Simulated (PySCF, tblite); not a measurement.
# CH14GeSSi4: geometry, infrared bands and NMR shifts

Wanted: the infrared bands and NMR shifts of CH14GeSSi4 (`C[Si@H](S[SiH3])[GeH2][SiH2][SiH3]`), by calculation.

Computed with tblite 0.8.0 and PySCF 2.14.0, with density-fitted response routines of our own, on a single molecule in the gas phase. Atoms count from 0, in the outputs and in this text.

## Step 1: The molecule as given

21 atoms, charge 0, multiplicity 1; geometry from: force field or distance geometry start.

Bonds of the start (Å): C0–Si1 1.88, Si1–S2 2.14, S2–Si3 2.16, Si1–Ge4 2.30, Ge4–Si5 2.31, Si5–Si6 2.24, C0–H7 1.10, C0–H8 1.11, C0–H9 1.12, Si1–H10 1.47, Si3–H11 1.47, Si3–H12 1.46, Si3–H13 1.46, Ge4–H14 1.56, Ge4–H15 1.55, Si5–H16 1.47, Si5–H17 1.47, Si6–H18 1.47, Si6–H19 1.48, Si6–H20 1.46.

## Step 2: Geometry optimisation with GFN2-xTB

What the job is given:

```
{"job": {"kind": "relax", "xc": "GFN2-xTB", "basis": "xTB"}, "charge": 0, "multiplicity": 1}
C      1.227200    -1.932200     2.071700
Si     1.434100    -0.860900     0.546700
S      1.321200     1.197000     1.140700
Si     1.882600     1.930400    -0.812200
Ge    -0.226900    -1.399900    -0.953000
Si    -2.266600    -0.647100    -0.168200
Si    -2.413000     1.562600    -0.478800
H      1.292600    -2.994000     1.790000
H      2.017700    -1.694800     2.810700
H      0.219700    -1.730100     2.525500
H      2.752900    -1.145600    -0.037300
H      0.817700     1.627300    -1.775000
H      3.136000     1.290200    -1.216700
H      2.078800     3.378400    -0.741200
H      0.064700    -0.735900    -2.332200
H     -0.278700    -2.937200    -1.112100
H     -2.378800    -0.958600     1.268800
H     -3.343400    -1.314100    -0.910900
H     -3.769400     2.011100    -0.117000
H     -1.433400     2.256300     0.381900
H     -2.143900     1.876600    -1.881700
```

Started as:

```bash
OMP_NUM_THREADS=1 python probes_run.py task.json out
```

The driver reads the jobs from task.json and runs them one after another.

The program printed:

```text
step      E/eV     max force
  0    -582.34925    1.133
  1    -582.43108    0.599
  2    -582.49156    0.467
  3    -582.52223    0.407
  4    -582.58071    0.479
  5    -582.61840    0.435
  6    -582.65123    0.378
  7    -582.66711    0.321
  8    -582.67940    0.326
  9    -582.68798    0.231
 10    -582.69508    0.186
 11    -582.70175    0.212
 12    -582.70847    0.322
 13    -582.71432    0.296
 14    -582.71824    0.151
 15    -582.72055    0.092
 16    -582.72223    0.120
 17    -582.72389    0.168
 18    -582.72578    0.158
 19    -582.72805    0.111
 20    -582.73077    0.114
 21    -582.73389    0.117
 22    -582.73698    0.124
 23    -582.73936    0.125
 24    -582.74094    0.079
 25    -582.74216    0.074
 26    -582.74340    0.090
 27    -582.74486    0.124
 28    -582.74651    0.129
 29    -582.74817    0.085
 30    -582.74964    0.073
 31    -582.75078    0.064
 32    -582.75166    0.076
 33    -582.75241    0.066
 34    -582.75313    0.058
 35    -582.75393    0.065
 36    -582.75477    0.073
 37    -582.75544    0.056
 38    -582.75585    0.050
 39    -582.75610    0.038
 40    -582.75630    0.043
 41    -582.75656    0.056
 42    -582.75691    0.059
 43    -582.75733    0.059
 44    -582.75770    0.039
 45    -582.75795    0.031
 46    -582.75815    0.030
 47    -582.75837    0.040
 48    -582.75867    0.044
 49    -582.75902    0.051
 50    -582.75936    0.048
 51    -582.75966    0.038
 52    -582.75993    0.038
 53    -582.76019    0.038
 54    -582.76044    0.050
 55    -582.76067    0.059
 56    -582.76089    0.046
 57    -582.76109    0.029
 58    -582.76126    0.031
 59    -582.76140    0.033
 60    -582.76156    0.033
 61    -582.76175    0.041
 62    -582.76194    0.034
 63    -582.76208    0.029
 64    -582.76218    0.031
 65    -582.76232    0.041
 66    -582.76253    0.060
 67    -582.76286    0.065
 68    -582.76320    0.049
 69    -582.76348    0.038
 70    -582.76369    0.034
 71    -582.76395    0.042
 72    -582.76427    0.051
 73    -582.76457    0.048
 74    -582.76478    0.032
 75    -582.76493    0.030
 76    -582.76511    0.039
 77    -582.76537    0.053
 78    -582.76562    0.045
 79    -582.76576    0.027
 80    -582.76583    0.019
 81    -582.76590    0.024
 82    -582.76603    0.042
 83    -582.76623    0.053
 84    -582.76646    0.045
 85    -582.76660    0.021
 86    -582.76666    0.012
 87    -582.76669    0.013
 88    -582.76674    0.024
 89    -582.76682    0.034
 90    -582.76696    0.039
 91    -582.76709    0.028
 92    -582.76715    0.012
 93    -582.76718    0.011
 94    -582.76721    0.016
 95    -582.76726    0.027
 96    -582.76736    0.036
 97    -582.76750    0.036
 98    -582.76764    0.030
 99    -582.76773    0.014
100    -582.76778    0.013
101    -582.76782    0.017
102    -582.76787    0.018
103    -582.76793    0.023
104    -582.76799    0.018
105    -582.76804    0.014
106    -582.76808    0.014
107    -582.76811    0.013
108    -582.76814    0.015
109    -582.76817    0.015
110    -582.76821    0.012
111    -582.76824    0.011
112    -582.76826    0.012
113    -582.76828    0.010
```

Along the way: (not every step is listed)

```csv
step,energy from step 0 (eV),largest force (eV/Å)
0,0.0000,1.1329
1,-0.0818,0.5994
2,-0.1423,0.4665
3,-0.1730,0.4067
4,-0.2315,0.4785
5,-0.2691,0.4352
6,-0.3020,0.3780
7,-0.3179,0.3214
8,-0.3302,0.3261
18,-0.3765,0.1582
28,-0.3973,0.1286
38,-0.4066,0.0499
48,-0.4094,0.0437
58,-0.4120,0.0308
68,-0.4139,0.0495
78,-0.4164,0.0450
88,-0.4175,0.0240
98,-0.4184,0.0303
108,-0.4189,0.0152
109,-0.4189,0.0152
110,-0.4190,0.0117
111,-0.4190,0.0114
112,-0.4190,0.0116
113,-0.4190,0.0099
```

Close pairs (by a distance rule), those that changed most:

| bond | before (Å) | after (Å) | change (Å) |
| --- | --- | --- | --- |
| Si5–Si6 | 2.236 | 2.319 | +0.083 |
| Ge4–Si5 | 2.311 | 2.363 | +0.052 |
| Si1–Ge4 | 2.302 | 2.351 | +0.050 |
| Ge4–H14 | 1.558 | 1.520 | -0.038 |
| C0–H9 | 1.123 | 1.087 | -0.036 |
| S2–Si3 | 2.160 | 2.128 | -0.032 |
| Si1–S2 | 2.145 | 2.174 | +0.029 |
| Ge4–H15 | 1.546 | 1.519 | -0.027 |

The final coordinates are the input of the step that follows.

## Step 3: Vibrational analysis with GFN2-xTB

What the job is given:

```
{"job": {"kind": "ir", "xc": "GFN2-xTB", "basis": "xTB"}, "charge": 0, "multiplicity": 1}
C      1.464260    -1.969406     2.188140
Si     1.561852    -1.052718     0.532189
S      1.622676     1.052366     1.073156
Si     1.912114     2.017187    -0.801191
Ge    -0.325082    -1.475294    -0.805863
Si    -2.474675    -0.608813    -0.343944
Si    -2.559338     1.699898    -0.550327
H      1.420382    -3.042589     2.026346
H      2.324007    -1.755413     2.815300
H      0.575833    -1.673615     2.740342
H      2.850057    -1.327811    -0.118278
H      0.753077     1.742747    -1.647598
H      3.126238     1.487045    -1.411654
H      2.027658     3.419803    -0.447482
H      0.064700    -1.107572    -2.228070
H     -0.356026    -2.984001    -0.979684
H     -2.826269    -1.064785     1.010075
H     -3.431668    -1.296899    -1.224440
H     -3.877395     2.235197    -0.202138
H     -1.573706     2.363028     0.304870
H     -2.287616     2.121151    -1.930220
```

The program printed:

```text
mode    cm-1     km/mol
  1      12.3      0.50
  2      27.4      1.02
  3      41.6      2.31
  4      48.6      0.14
  5      71.0      2.27
  6      78.1      1.18
  7      95.7      1.25
  8     101.1      1.30
  9     104.6      0.51
 10     120.5      1.98
 11     133.5      7.84
 12     175.0      2.52
 13     256.8     10.64
 14     299.8      5.85
 15     326.8     20.94
 16     350.9     25.25
 17     440.6     11.42
 18     449.7      8.56
 19     460.8     30.93
 20     468.1     16.46
 21     520.1     78.85
 22     532.6     45.87
 23     543.5     35.09
 24     561.5    173.98
 25     566.7    673.66
 26     581.8     30.72
 27     609.2     74.42
 28     628.2    103.44
 29     660.1    272.89
 30     754.2    151.49
 31     756.0    131.89
 32     768.8     66.04
 33     779.6    816.59
 34     788.1    116.97
 35     809.2    114.46
 36     811.9     33.19
 37     814.4    293.84
 38     820.1     54.27
 39     821.5    200.57
 40     904.1    247.80
 41    1360.4     19.26
 42    1468.5      0.32
 43    1472.2      1.66
 44    1823.2    367.56
 45    1890.1    590.93
 46    2166.3    276.11
 47    2169.2    111.70
 48    2178.1    314.56
 49    2211.2    346.72
 50    2241.3    364.43
 51    2250.8    355.85
 52    2266.3    243.09
 53    2296.1    209.62
 54    2370.8    199.57
 55    3025.6     23.48
 56    3033.9     15.77
 57    3043.3     16.71
```

Which atoms move in the most intense modes:

```csv
cm⁻¹,km/mol,atoms
567,673.7,"H10 34 %, H13 12 %, H17 12 %"
780,816.6,"H19 17 %, H18 16 %, H11 15 %, H20 14 %"
1823,367.6,"H14 52 %, H15 47 %"
1890,590.9,"H15 52 %, H14 46 %"
2178,314.6,H10 90 %
2211,346.7,H20 93 %
2241,364.4,H18 95 %
2251,355.9,H19 95 %
```

## Step 4: Nuclear shieldings: PBE0/pcSseg-1

Same as in step 3 but for these lines:

```diff
@@ -1,2 +1,2 @@
-{"job": {"kind": "ir", "xc": "GFN2-xTB", "basis": "xTB"}, "charge": 0, "multiplicity": 1}
+{"job": {"kind": "nmr", "xc": "PBE0", "basis": "pcSseg-1"}, "charge": 0, "multiplicity": 1}
 C      1.464260    -1.969406     2.188140
```

Method: GIAO PBE0/pcSseg-1 NMR shielding, non-relativistic, gas phase.

The program printed:

```text
coarse grid: 79168 points
cycle   1  E = -3678.4444339139  dE = -6.041e-01  |g| = 9.005e-01  |ddm| = 4.209e+00
cycle   2  E = -3678.4147380225  dE =  2.970e-02  |g| = 9.095e-01  |ddm| = 1.208e+00
cycle   3  E = -3678.5166966042  dE = -1.020e-01  |g| = 9.931e-02  |ddm| = 8.208e-01
cycle   4  E = -3678.5187985877  dE = -2.102e-03  |g| = 2.185e-02  |ddm| = 1.660e-01
cycle   5  E = -3678.5189698288  dE = -1.712e-04  |g| = 3.697e-03  |ddm| = 4.343e-02
cycle   6  E = -3678.5189735304  dE = -3.702e-06  |g| = 1.434e-03  |ddm| = 7.225e-03
final grid: 158904 points
cycle   7  E = -3678.5188773282  dE =  3.643e-08  |g| = 1.782e-03  |ddm| = 5.277e-03
cycle   8  E = -3678.5188769646  dE =  3.636e-07  |g| = 2.260e-03  |ddm| = 5.032e-03
cycle   9  E = -3678.5188780884  dE = -1.124e-06  |g| = 9.415e-05  |ddm| = 2.711e-03
cycle  10  E = -3678.5188780905  dE = -2.092e-09  |g| = 1.260e-05  |ddm| = 1.552e-04
cycle  11  E = -3678.5188780905  dE = -5.275e-11  |g| = 5.246e-06  |ddm| = 2.681e-05
converged SCF energy = -3678.5188780905

GIAO shielding tensors (ppm)
atom      isotropic    diamagn.    paramagn.     s11        s22        s33       span
  0 C      185.789     253.389     -67.600    175.783    187.728    193.857     18.074
  1 Si     354.474     881.251    -526.777    314.521    362.985    385.916     71.395
  2 S      805.744    1062.151    -256.407    767.379    785.182    864.670     97.291
  3 Si     408.815     880.949    -472.134    372.468    400.430    453.547     81.080
  4 Ge    1734.467    2762.059   -1027.592   1673.852   1729.154   1800.395    126.543
  5 Si     468.545     881.490    -412.946    454.783    467.219    483.633     28.850
  6 Si     461.160     880.277    -419.117    450.245    458.114    475.122     24.877
  7 H       31.266      29.457       1.810     25.962     28.830     39.006     13.044
  8 H       30.837      28.605       2.232     25.542     28.075     38.894     13.352
  9 H       31.024      32.552      -1.528     26.592     30.062     36.418      9.825
 10 H       26.301      30.288      -3.987     22.793     24.257     31.851      9.058
 11 H       27.152      32.135      -4.983     22.536     27.820     31.100      8.563
 12 H       27.094      29.732      -2.638     23.263     24.658     33.359     10.095
 13 H       27.100      29.557      -2.457     23.444     24.079     33.778     10.334
 14 H       28.356      32.427      -4.070     22.191     23.235     39.643     17.452
 15 H       28.549      31.694      -3.144     21.270     23.023     41.356     20.086
 16 H       28.079      29.704      -1.625     23.833     26.244     34.161     10.328
 17 H       28.075      29.036      -0.961     23.537     25.532     35.156     11.620
 18 H       28.064      28.514      -0.450     24.098     25.125     34.968     10.870
 19 H       27.943      30.666      -2.723     23.157     28.215     32.458      9.302
 20 H       28.098      29.555      -1.457     24.744     26.493     33.056      8.312
```

It took 3.9 min on 1 thread of Intel Xeon at 2.50GHz, shared host; peak memory 1.2 GiB.

Shifts follow as δ = σ(reference) − σ, with reference shieldings (ppm) from runs at the same level and on the same kind of geometry: ¹H TMS 31.72, ¹³C TMS 186.9, ²⁹Si TMS 349.2, ³³S CS2 504, ⁷³Ge GeMe4 1331. The references are single molecules in the gas phase. Atoms listed in one row are averaged.

| atoms | environment | σ (ppm) | δ (ppm) |
| --- | --- | --- | --- |
| C0 | methyl carbon bonded to Si | 185.8 | 1.1 |
| H10 | hydrogen on a silicon bonded to C, Ge, S | 26.30 | 5.42 |
| H11, H12, H13 | hydrogen on a silicon bonded to S | 27.12 | 4.60 |
| H18, H19, H20 | hydrogen on a silicon bonded to Si | 28.04 | 3.68 |
| H17 | hydrogen on a silicon bonded to Ge, Si | 28.07 | 3.64 |
| H16 | hydrogen on a silicon bonded to Ge, Si | 28.08 | 3.64 |
| H14 | hydrogen on a germanium bonded to 2 Si | 28.36 | 3.36 |
| H15 | hydrogen on a germanium bonded to 2 Si | 28.55 | 3.17 |
| H7, H8, H9 | hydrogen on a methyl carbon bonded to Si | 31.04 | 0.67 |
| Si1 | silicon bonded to C, Ge, S, H | 354.5 | -5.3 |
| Si3 | silicon bonded to S, 3 H | 408.8 | -59.7 |
| Si6 | silicon bonded to Si, 3 H | 461.2 | -112.0 |
| Si5 | silicon bonded to Ge, Si, 2 H | 468.5 | -119.4 |
| S2 | sulfur bonded to 2 Si | 806 | -302 |
| Ge4 | germanium bonded to 2 Si, 2 H | 1734 | -404 |

The run also stored atomic charges by several schemes (e):

| atoms | Mulliken | IAO | Hirshfeld | ESP fit |
| --- | --- | --- | --- | --- |
| C0 | -0.61 | -0.70 | -0.21 | -0.56 |
| Si1 | 0.60 | 0.60 | 0.26 | 0.55 |
| S2 | -0.54 | -0.45 | -0.19 | -0.41 |
| Si3 | 0.46 | 0.55 | 0.29 | 0.35 |
| Ge4 | -0.45 | 0.02 | 0.12 | -0.07 |
| Si5 | 0.22 | 0.19 | 0.16 | 0.19 |
| Si6 | 0.18 | 0.30 | 0.21 | 0.16 |

Mayer bond orders: C0–Si1 0.98, Si1–S2 0.93, S2–Si3 0.95, Si1–Ge4 0.85, Ge4–Si5 0.88, Si5–Si6 0.91.

The fields below are evaluated on a grid from the run's orbitals.

Frontier orbitals at PBE0/pcSseg-1, with the share of their density that lies nearest to each atom:

```csv
orbital,energy (eV),lies on
HOMO,-7.08,S2 66 %; Ge4 7 %
LUMO,-0.62,"Ge4 17 %; Si1, Si5 about 16 % each; H10 12 %"
```

ELF in a plane through or near 5 of the atoms.

Ten even steps from '0' (0.00) to '9' (1.00):
```
0000000000000000000000000000
0000000000000000000000000000
0000000000000487200000000000
0000000000005999940000000000
0000000000004999940000000000
0000000013333477200000000000
0000000057888731000000000000
0000000047632841004310000000
0000000015856850089832100000
0000044233465310166121541000
0000499878421000142564995000
0000157356300001369748997100
0000027866400014655522441000
0000027721000069996200000000
0000001100000089996100000000
0000000000000048981000000000
0000000000000000000000000000
0000000000000000000000000000
0000000000000000000000000000
0000000000000000000000000000
```
The map spans 13.7 Å across and 13.1 Å up, centred on the molecule. Atoms in the plane (x, y in Å): C0 (-2.9, -1.1), S2 (-1.1, 1.6), Si6 (3.1, -0.1), H13 (0.4, 4.0), H16 (1.3, -2.7).

On the surface of density 0.002 e/bohr³ the electrostatic potential runs from -0.92 V near S2 to 1.10 V near H12.

## Step 5: Outcome

```
                                                              quantity                                               value
                             strongest single infrared mode (GFN2-xTB)                                780 cm⁻¹, 817 km/mol
                                          zero-point energy (GFN2-xTB)                                       79.1 kcal/mol
                                ¹³C shifts against TMS (PBE0/pcSseg-1)                                             1.1 ppm
¹H shifts against TMS (PBE0/pcSseg-1, means over atoms taken as alike)  5.42, 4.60, 3.68, 3.64, 3.64, 3.36, 3.17, 0.67 ppm
                               ²⁹Si shifts against TMS (PBE0/pcSseg-1)                     -5.3, -59.7, -112.0, -119.4 ppm
                                ³³S shifts against CS2 (PBE0/pcSseg-1)                                            -302 ppm
                             ⁷³Ge shifts against GeMe4 (PBE0/pcSseg-1)                                            -404 ppm
                                 surface potential, least and greatest                                  -0.92 V and 1.10 V
```

In words: Relaxing lowered the energy by 0.419 eV in 113 steps; the close pair that moved most is Si5–Si6, from 2.236 to 2.319 Å. All 57 modes are real, so the xTB geometry is a minimum. The strongest single mode, at 780 cm⁻¹, has its largest shares on H19, H18, H11 and H20 (the list is cut at 4 atoms). GFN2-xTB is a fitted tight-binding method: band positions and strengths are rough. Its intensities can rank the bands wrongly. At PBE0/pcSseg-1: The largest span, 127 ppm, is at Ge4, where the paramagnetic term is -1028 ppm. By nearest atom (PBE0/pcSseg-1), the HOMO sits on S2 66 %; Ge4 7 % and the LUMO on Ge4 17 %; Si1, Si5 about 16 % each. Spin-orbit coupling is left out, which matters for shieldings and couplings at and beside the heavy atoms.
